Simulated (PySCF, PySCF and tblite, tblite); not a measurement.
# C₁₀H₁₀: a path driven as a shift of bonds, and NMR exchange

How fast is a shift of bonds in C₁₀H₁₀ (`CC#CC1=CC=CC=CC1`), and when do the exchanging lines merge?

Programs: PySCF 2.14.0 with density-fitted response routines of our own, and tblite 0.8.0. All values are computed, except where a source is named. Atoms count from 0 throughout.

## 1. The molecule as given

20 atoms, charge 0, multiplicity 1; geometry from: force field or distance geometry start.

Bonds of the start (Å): C0–C1 1.47, C0–H10 1.09, C0–H11 1.09, C0–H12 1.08, C1–C2 1.19, C2–C3 1.44, C3–C4 1.34, C3–C9 1.52, C4–C5 1.45, C4–H13 1.10, C5–C6 1.34, C5–H14 1.08, C6–C7 1.45, C6–H15 1.09, C7–C8 1.34, C7–H16 1.09, C8–C9 1.50, C8–H17 1.09, C9–H18 1.09, C9–H19 1.11.

## 2. GFN2-xTB relaxation, start minimum

What the job is given:

```
{"job": {"xc": "GFN2-xTB", "basis": "xTB", "kind": "relax"}, "charge": 0, "multiplicity": 1}
C      4.216300    -0.001500    -0.282600
C      2.749500    -0.086800    -0.159800
C      1.569700    -0.170600    -0.040100
C      0.136700    -0.247500     0.078000
C     -0.524900    -1.032700    -0.786100
C     -1.951600    -1.290300    -0.813100
C     -2.922100    -0.442200    -0.450700
C     -2.752100     0.904400     0.054200
C     -1.721500     1.329300     0.790200
C     -0.526700     0.527700     1.205300
H      4.562400     0.983500     0.034700
H      4.699500    -0.758500     0.335500
H      4.509700    -0.150500    -1.310600
H      0.042100    -1.569700    -1.559300
H     -2.231800    -2.257600    -1.198300
H     -3.958200    -0.771200    -0.543000
H     -3.577200     1.586400    -0.158700
H     -1.750400     2.354400     1.145900
H     -0.785900    -0.137600     2.035100
H      0.211400     1.241400     1.620300
```

On the command line:

```sh
$ OMP_NUM_THREADS=1 python ens_run.py task.json out
```

This one command runs the whole study; its stages follow in the order run.

Output:

```text
step      E/eV     max force
  0    -718.01887    2.568
  1    -717.91413    5.651
  2    -718.07106    0.406
  3    -718.07823    0.268
  4    -718.09203    0.658
  5    -718.11257    0.572
  6    -718.12356    0.326
  7    -718.13104    0.253
  8    -718.13850    0.362
  9    -718.14685    0.377
 10    -718.15409    0.231
 11    -718.15837    0.126
 12    -718.16143    0.148
 13    -718.16444    0.179
 14    -718.16747    0.149
 15    -718.17010    0.113
 16    -718.17236    0.132
 17    -718.17483    0.181
 18    -718.17821    0.176
 19    -718.18228    0.148
 20    -718.18607    0.138
 21    -718.18911    0.127
 22    -718.19142    0.112
 23    -718.19333    0.100
 24    -718.19525    0.101
 25    -718.19726    0.131
 26    -718.19968    0.161
 27    -718.20291    0.174
 28    -718.20699    0.156
 29    -718.21136    0.175
 30    -718.21549    0.178
 31    -718.21884    0.157
 32    -718.22164    0.117
 33    -718.22431    0.094
 34    -718.22630    0.098
 35    -718.22753    0.097
 36    -718.22831    0.074
 37    -718.22886    0.074
 38    -718.22935    0.064
 39    -718.22977    0.051
 40    -718.23026    0.047
 41    -718.23064    0.053
 42    -718.23135    0.065
 43    -718.23207    0.068
 44    -718.23296    0.082
 45    -718.23394    0.084
 46    -718.23518    0.080
 47    -718.23668    0.084
 48    -718.23852    0.095
 49    -718.24054    0.100
 50    -718.24245    0.097
 51    -718.24415    0.097
 52    -718.24580    0.090
 53    -718.24741    0.095
 54    -718.24885    0.098
 55    -718.25014    0.073
 56    -718.25132    0.071
 57    -718.25231    0.060
 58    -718.25300    0.060
 59    -718.25340    0.036
 60    -718.25366    0.056
 61    -718.25389    0.039
 62    -718.25412    0.035
 63    -718.25439    0.034
 64    -718.25457    0.035
 65    -718.25476    0.042
 66    -718.25486    0.090
 67    -718.25500    0.031
 68    -718.25509    0.031
 69    -718.25522    0.016
 70    -718.25527    0.016
 71    -718.25532    0.014
 72    -718.25535    0.011
 73    -718.25536    0.010
 74    -718.25537    0.010
 75    -718.25538    0.007
 76    -718.25539    0.007
 77    -718.25540    0.007
 78    -718.25541    0.007
 79    -718.25542    0.007
 80    -718.25543    0.008
 81    -718.25544    0.008
 82    -718.25545    0.008
 83    -718.25546    0.007
 84    -718.25547    0.007
 85    -718.25548    0.005
 86    -718.25548    0.004
 87    -718.25549    0.004
 88    -718.25549    0.004
 89    -718.25549    0.006
 90    -718.25550    0.007
 91    -718.25550    0.006
 92    -718.25550    0.006
 93    -718.25551    0.007
 94    -718.25551    0.008
 95    -718.25553    0.011
 96    -718.25554    0.013
 97    -718.25556    0.011
 98    -718.25557    0.008
 99    -718.25558    0.006
100    -718.25558    0.005
101    -718.25558    0.005
102    -718.25559    0.005
103    -718.25559    0.003
104    -718.25559    0.003
105    -718.17607    1.567
106    -718.17617    3.448
107    -718.24270    0.401
108    -718.25068    0.250
109    -718.25389    0.216
110    -718.25481    0.090
111    -718.25524    0.079
112    -718.25546    0.041
113    -718.25552    0.020
114    -718.25555    0.015
115    -718.25557    0.012
116    -718.25558    0.008
117    -718.25559    0.006
118    -718.25560    0.006
119    -718.25560    0.005
120    -718.25561    0.004
121    -718.25561    0.004
122    -718.25561    0.003
123    -718.25561    0.003
```

The energy fell by 0.237 eV, and the atoms moved 0.37 Å (root mean square).

## 3. Relaxed scan, to the middle

What the job is given:

```
{"job": {"xc": "GFN2-xTB", "basis": "xTB", "coordinate": [["d", [18, 9], 1], ["d", [18, 5], -1]], "kind": "drive"}, "charge": 0, "multiplicity": 1}
C      4.090123     0.240737    -0.310900
C      2.672658     0.008239    -0.156948
C      1.492286    -0.201020    -0.037707
C      0.111502    -0.409964     0.139579
C     -0.600625    -1.218052    -0.678548
C     -2.023159    -1.343898    -0.665639
C     -2.893346    -0.349790    -0.367625
C     -2.515815     0.991347    -0.027667
C     -1.413256     1.322357     0.656694
C     -0.558990     0.278693     1.297202
H      4.390999     1.113927     0.268178
H      4.649286    -0.625805     0.043560
H      4.332565     0.409976    -1.360257
H     -0.069328    -1.806306    -1.416320
H     -2.422145    -2.270754    -1.060130
H     -3.949110    -0.525445    -0.532595
H     -3.174834     1.773782    -0.382653
H     -1.119751     2.356601     0.766604
H     -1.182338    -0.440768     1.836238
H      0.173547     0.712896     1.975872
```

Output:

```text
point  coordinate     E/eV
  0     -1.549     -718.24494
  1     -1.402     -718.21361
  2     -1.258     -718.15691
  3     -1.114     -718.07233
  4     -0.972     -717.95574
  5     -0.830     -717.80519
  6     -0.686     -717.62074
  7     -0.536     -717.40565
  8     -0.376     -717.17501
  9     -0.199     -716.97116
 10     -0.004     -716.86983
```

The highest point is number 10, 31.7 kcal/mol above the first.

## 4. Relaxed scan, from the middle, back

What the job is given:

```
{"job": {"xc": "GFN2-xTB", "basis": "xTB", "coordinate": [["d", [18, 9], 1], ["d", [18, 5], -1]], "kind": "drive"}, "charge": 0, "multiplicity": 1}
C      4.138501     0.328444    -0.348901
C      2.725903     0.049726    -0.221082
C      1.549429    -0.194863    -0.138958
C      0.185674    -0.474265     0.056202
C     -0.606102    -1.301228    -0.627007
C     -2.003545    -1.302671    -0.117151
C     -2.790146    -0.192715    -0.502927
C     -2.378724     1.096984    -0.210335
C     -1.365681     1.309382     0.708910
C     -0.558358     0.235631     1.151895
H      4.399322     1.212058     0.234354
H      4.719999    -0.519234     0.016059
H      4.395819     0.507119    -1.393272
H     -0.333128    -1.881636    -1.492346
H     -2.500873    -2.270510    -0.119864
H     -3.800210    -0.343253    -0.860380
H     -2.990689     1.930503    -0.524647
H     -1.326819     2.263653     1.217450
H     -1.525041    -0.780816     1.100008
H      0.005874     0.398137     2.067477
```

Output:

```text
point  coordinate     E/eV
  0     -0.206     -716.97855
  1     -0.385     -717.19030
  2     -0.546     -717.42369
  3     -0.696     -717.63925
  4     -0.841     -717.82306
  5     -0.984     -717.97009
  6     -1.128     -718.08352
  7     -1.273     -718.16469
```

## 5. Relaxed scan, from the middle, on

job is that of step 4.

Output:

```text
point  coordinate     E/eV
  0      0.188     -716.93753
  1      0.370     -717.11698
  2      0.534     -717.33204
  3      0.687     -717.53826
  4      0.835     -717.72183
  5      0.980     -717.86508
  6      1.126     -717.97658
  7      1.272     -718.05448
```

## 6. Nudged elastic band, leg 1

What the job is given:

```
{"job": {"xc": "GFN2-xTB", "basis": "xTB", "kind": "neb"}, "charge": 0, "multiplicity": 1}
C      4.085151     0.228710    -0.328287
C      2.667863     0.003078    -0.162903
C      1.487228    -0.200419    -0.036538
C      0.106415    -0.404974     0.145412
C     -0.609174    -1.214259    -0.668609
C     -2.032070    -1.335501    -0.654173
C     -2.898786    -0.337259    -0.359557
C     -2.516306     1.003602    -0.024228
C     -1.412016     1.333131     0.658250
C     -0.560387     0.289060     1.301851
H      4.467512     0.838497     0.490386
H      4.614365    -0.724553    -0.335362
H      4.275563     0.741816    -1.271423
H     -0.080522    -1.806431    -1.405155
H     -2.434487    -2.262495    -1.044981
H     -3.955209    -0.509754    -0.524237
H     -3.173125     1.787077    -0.381219
H     -1.115856     2.367033     0.764667
H     -1.185456    -0.426782     1.843886
H      0.173983     0.723607     1.978386
```

Output:

```text
image   E - E0 / eV
  0       0.0000
  1       0.0054
  2       0.2350
  3       1.3862
  4       0.4660
  5       0.1562
  6       0.1134
```

The highest point is number 3, 32.0 kcal/mol above the first.

## 7. Saddle search, leg 1

What the job is given:

```
{"job": {"xc": "GFN2-xTB", "basis": "xTB", "kind": "saddle"}, "charge": 0, "multiplicity": 1}
C      4.140769     0.307537    -0.388465
C      2.726753     0.051901    -0.239041
C      1.552762    -0.182150    -0.114699
C      0.190356    -0.464112     0.082249
C     -0.584805    -1.288799    -0.621689
C     -1.992055    -1.294202    -0.144179
C     -2.768615    -0.172181    -0.521737
C     -2.375381     1.109341    -0.180326
C     -1.379283     1.301629     0.763482
C     -0.568853     0.222946     1.181209
H      4.426611     1.175393     0.206117
H      4.709352    -0.558301    -0.046754
H      4.382482     0.497240    -1.434491
H     -0.285511    -1.870908    -1.476456
H     -2.495918    -2.257197    -0.185785
H     -3.764838    -0.317927    -0.917244
H     -2.993433     1.945392    -0.474981
H     -1.366641     2.234607     1.311580
H     -1.538188    -0.798867     1.093160
H     -0.015563     0.358659     2.108050
```

Output:

```text
step      E/eV     max force
  0    -716.86945   0.0568
  1    -716.87193   0.0466
  2    -716.87199   0.0389
  3    -716.87202   0.0185
  4    -716.87166   0.0916
  5    -716.87202   0.0203
  6    -716.87204   0.0000
lowest wavenumbers (cm-1): -1410.1 -9.3 69.9 85.9 209.5 256.7
```

Steps downhill from it reached both ends.

## 8. Shieldings, start: PBE0/pcSseg-1 in water

What the job is given:

```
{"job": {"kind": "nmr", "xc": "PBE0", "basis": "pcSseg-1", "solvent": "water", "pop": false}, "charge": 0, "multiplicity": 1}
C      4.090123     0.240737    -0.310900
C      2.672658     0.008239    -0.156948
C      1.492286    -0.201020    -0.037707
C      0.111502    -0.409964     0.139579
C     -0.600625    -1.218052    -0.678548
C     -2.023159    -1.343898    -0.665639
C     -2.893346    -0.349790    -0.367625
C     -2.515815     0.991347    -0.027667
C     -1.413256     1.322357     0.656694
C     -0.558990     0.278693     1.297202
H      4.390999     1.113927     0.268178
H      4.649286    -0.625805     0.043560
H      4.332565     0.409976    -1.360257
H     -0.069328    -1.806306    -1.416320
H     -2.422145    -2.270754    -1.060130
H     -3.949110    -0.525445    -0.532595
H     -3.174834     1.773782    -0.382653
H     -1.119751     2.356601     0.766604
H     -1.182338    -0.440768     1.836238
H      0.173547     0.712896     1.975872
```

Output:

```text
coarse grid: 17064 points
cycle   1  E = -386.3571072072  dE =  1.663e+00  |g| = 4.199e-01  |ddm| = 4.569e+00
cycle   2  E = -386.3709826464  dE = -1.388e-02  |g| = 3.678e-01  |ddm| = 1.013e+00
cycle   3  E = -386.4055935041  dE = -3.461e-02  |g| = 6.113e-02  |ddm| = 4.497e-01
cycle   4  E = -386.4062629228  dE = -6.694e-04  |g| = 3.422e-02  |ddm| = 9.293e-02
cycle   5  E = -386.4065788993  dE = -3.160e-04  |g| = 7.356e-03  |ddm| = 4.191e-02
cycle   6  E = -386.4065907541  dE = -1.185e-05  |g| = 2.753e-03  |ddm| = 1.018e-02
cycle   7  E = -386.4065926967  dE = -1.943e-06  |g| = 6.923e-04  |ddm| = 3.132e-03
final grid: 165800 points
cycle   8  E = -386.4688194443  dE = -5.058e-05  |g| = 8.076e-03  |ddm| = 8.231e-02
cycle   9  E = -386.4688184669  dE =  9.774e-07  |g| = 8.521e-03  |ddm| = 2.072e-02
cycle  10  E = -386.4688364131  dE = -1.795e-05  |g| = 1.369e-03  |ddm| = 1.022e-02
cycle  11  E = -386.4688368351  dE = -4.220e-07  |g| = 4.668e-04  |ddm| = 1.509e-03
cycle  12  E = -386.4688368855  dE = -5.038e-08  |g| = 1.103e-04  |ddm| = 5.566e-04
cycle  13  E = -386.4688368885  dE = -3.026e-09  |g| = 2.801e-05  |ddm| = 1.542e-04
cycle  14  E = -386.4688368887  dE = -1.805e-10  |g| = 1.133e-05  |ddm| = 3.814e-05
converged SCF energy = -386.4688368887

GIAO shielding tensors (ppm)
atom      isotropic    diamagn.    paramagn.     s11        s22        s33       span
  0 C      182.276     254.881     -72.605    173.936    175.639    197.252     23.316
  1 C       92.853     269.393    -176.539     20.447     26.786    231.327    210.880
  2 C       98.416     249.373    -150.957      2.087     14.583    278.579    276.492
  3 C       70.823     267.225    -196.402     -1.095     45.422    168.141    169.235
  4 C       50.986     252.677    -201.692    -56.518     56.168    153.306    209.824
  5 C       50.385     254.772    -204.387    -61.788     46.112    166.831    228.619
  6 C       48.517     255.044    -206.527    -63.910     43.006    166.456    230.365
  7 C       54.420     254.901    -200.481    -56.146     59.150    160.257    216.402
  8 C       59.999     257.526    -197.527    -21.808     32.839    168.965    190.773
  9 C      148.671     245.279     -96.608    129.291    150.254    166.468     37.177
 10 H       29.339      28.948       0.391     24.010     27.788     36.219     12.209
 11 H       29.274      27.393       1.881     24.077     27.430     36.313     12.237
 12 H       29.414      28.789       0.626     24.130     27.497     36.615     12.485
 13 H       24.725      33.187      -8.463     21.417     23.914     28.843      7.425
 14 H       24.479      29.404      -4.925     21.316     25.404     26.716      5.400
 15 H       24.483      28.363      -3.880     21.547     25.106     26.798      5.251
 16 H       24.923      29.620      -4.697     21.978     25.005     27.787      5.809
 17 H       25.988      31.554      -5.566     21.020     27.401     29.542      8.522
 18 H       30.379      30.552      -0.173     25.766     26.839     38.531     12.765
 19 H       28.259      31.514      -3.255     23.055     28.134     33.587     10.532
```

It took 27 s on 1 thread of AMD EPYC 9R45, shared host; peak memory 1.2 GiB.

In short: HOMO -6.25 eV, LUMO -1.37 eV; dipole 1.21 D.

## 9. Shieldings, saddle of leg 1: PBE0/pcSseg-1 in water

What the job is given:

```
{"job": {"kind": "nmr", "xc": "PBE0", "basis": "pcSseg-1", "solvent": "water", "pop": false}, "charge": 0, "multiplicity": 1}
C      4.119870     0.338426    -0.391774
C      2.716658     0.040517    -0.218630
C      1.548918    -0.224425    -0.093108
C      0.186342    -0.507511     0.103439
C     -0.599536    -1.317156    -0.606421
C     -2.009170    -1.296983    -0.132627
C     -2.756752    -0.161418    -0.532101
C     -2.332566     1.112861    -0.200989
C     -1.346666     1.289474     0.757184
C     -0.567796     0.196509     1.194810
H      4.396878     1.200105     0.215811
H      4.723780    -0.516820    -0.086811
H      4.329518     0.561202    -1.438243
H     -0.310758    -1.891803    -1.470085
H     -2.530742    -2.251292    -0.164449
H     -3.752224    -0.284360    -0.937592
H     -2.917591     1.964025    -0.518911
H     -1.315772     2.228157     1.294496
H     -1.558663    -0.806204     1.098629
H     -0.023727     0.326697     2.127372
```

Output:

```text
coarse grid: 17064 points
cycle   1  E = -386.3009798702  dE =  1.761e+00  |g| = 4.041e-01  |ddm| = 4.554e+00
cycle   2  E = -386.3162941009  dE = -1.531e-02  |g| = 3.399e-01  |ddm| = 9.924e-01
cycle   3  E = -386.3465998670  dE = -3.031e-02  |g| = 5.443e-02  |ddm| = 4.337e-01
cycle   4  E = -386.3470286105  dE = -4.287e-04  |g| = 3.519e-02  |ddm| = 8.310e-02
cycle   5  E = -386.3473176513  dE = -2.890e-04  |g| = 1.065e-02  |ddm| = 3.982e-02
cycle   6  E = -386.3473419625  dE = -2.431e-05  |g| = 3.561e-03  |ddm| = 1.257e-02
cycle   7  E = -386.3473451627  dE = -3.200e-06  |g| = 8.838e-04  |ddm| = 4.285e-03
final grid: 165800 points
cycle   8  E = -386.4095568753  dE = -4.999e-05  |g| = 7.676e-03  |ddm| = 8.342e-02
cycle   9  E = -386.4095559729  dE =  9.024e-07  |g| = 8.080e-03  |ddm| = 1.917e-02
cycle  10  E = -386.4095725494  dE = -1.658e-05  |g| = 9.992e-04  |ddm| = 9.615e-03
cycle  11  E = -386.4095727635  dE = -2.141e-07  |g| = 4.163e-04  |ddm| = 1.445e-03
cycle  12  E = -386.4095728045  dE = -4.102e-08  |g| = 1.222e-04  |ddm| = 4.575e-04
cycle  13  E = -386.4095728081  dE = -3.619e-09  |g| = 3.181e-05  |ddm| = 1.532e-04
cycle  14  E = -386.4095728083  dE = -2.220e-10  |g| = 1.227e-05  |ddm| = 4.154e-05
converged SCF energy = -386.4095728083

GIAO shielding tensors (ppm)
atom      isotropic    diamagn.    paramagn.     s11        s22        s33       span
  0 C      182.345     254.807     -72.462    174.464    175.183    197.390     22.926
  1 C       90.295     268.540    -178.245     14.799     27.589    228.496    213.697
  2 C      105.568     245.527    -139.959     15.771     18.037    282.896    267.125
  3 C       59.967     266.069    -206.102    -16.733     67.242    129.392    146.126
  4 C       47.818     250.114    -202.296    -41.735     58.988    126.202    167.937
  5 C       79.351     258.149    -178.799     23.388     57.308    157.356    133.969
  6 C       36.397     253.107    -216.711    -58.388      0.308    167.269    225.657
  7 C       46.573     251.632    -205.059    -69.330     41.428    167.620    236.950
  8 C       36.115     252.570    -216.455    -60.957      0.519    168.784    229.741
  9 C       73.995     249.757    -175.763     12.410     54.990    154.584    142.174
 10 H       29.401      28.926       0.476     24.086     27.844     36.274     12.188
 11 H       29.351      27.100       2.250     24.022     27.565     36.467     12.445
 12 H       29.465      28.665       0.800     24.192     27.580     36.622     12.430
 13 H       26.278      33.610      -7.332     23.150     26.409     29.274      6.124
 14 H       25.302      31.193      -5.891     21.730     24.929     29.248      7.518
 15 H       24.013      28.648      -4.635     20.431     24.364     27.245      6.814
 16 H       23.954      28.676      -4.722     20.773     24.667     26.422      5.649
 17 H       23.986      30.087      -6.101     20.355     23.936     27.667      7.312
 18 H       26.756      24.431       2.325     15.379     27.066     37.822     22.443
 19 H       25.111      31.471      -6.360     22.975     25.025     27.333      4.358
```

Run time: 28 s. Hardware: 1 thread of AMD EPYC 9R45, shared host; peak memory 1.1 GiB.

Key values: HOMO -6.47 eV, LUMO -1.12 eV; dipole 0.62 D.

[end of part 1 of 2]
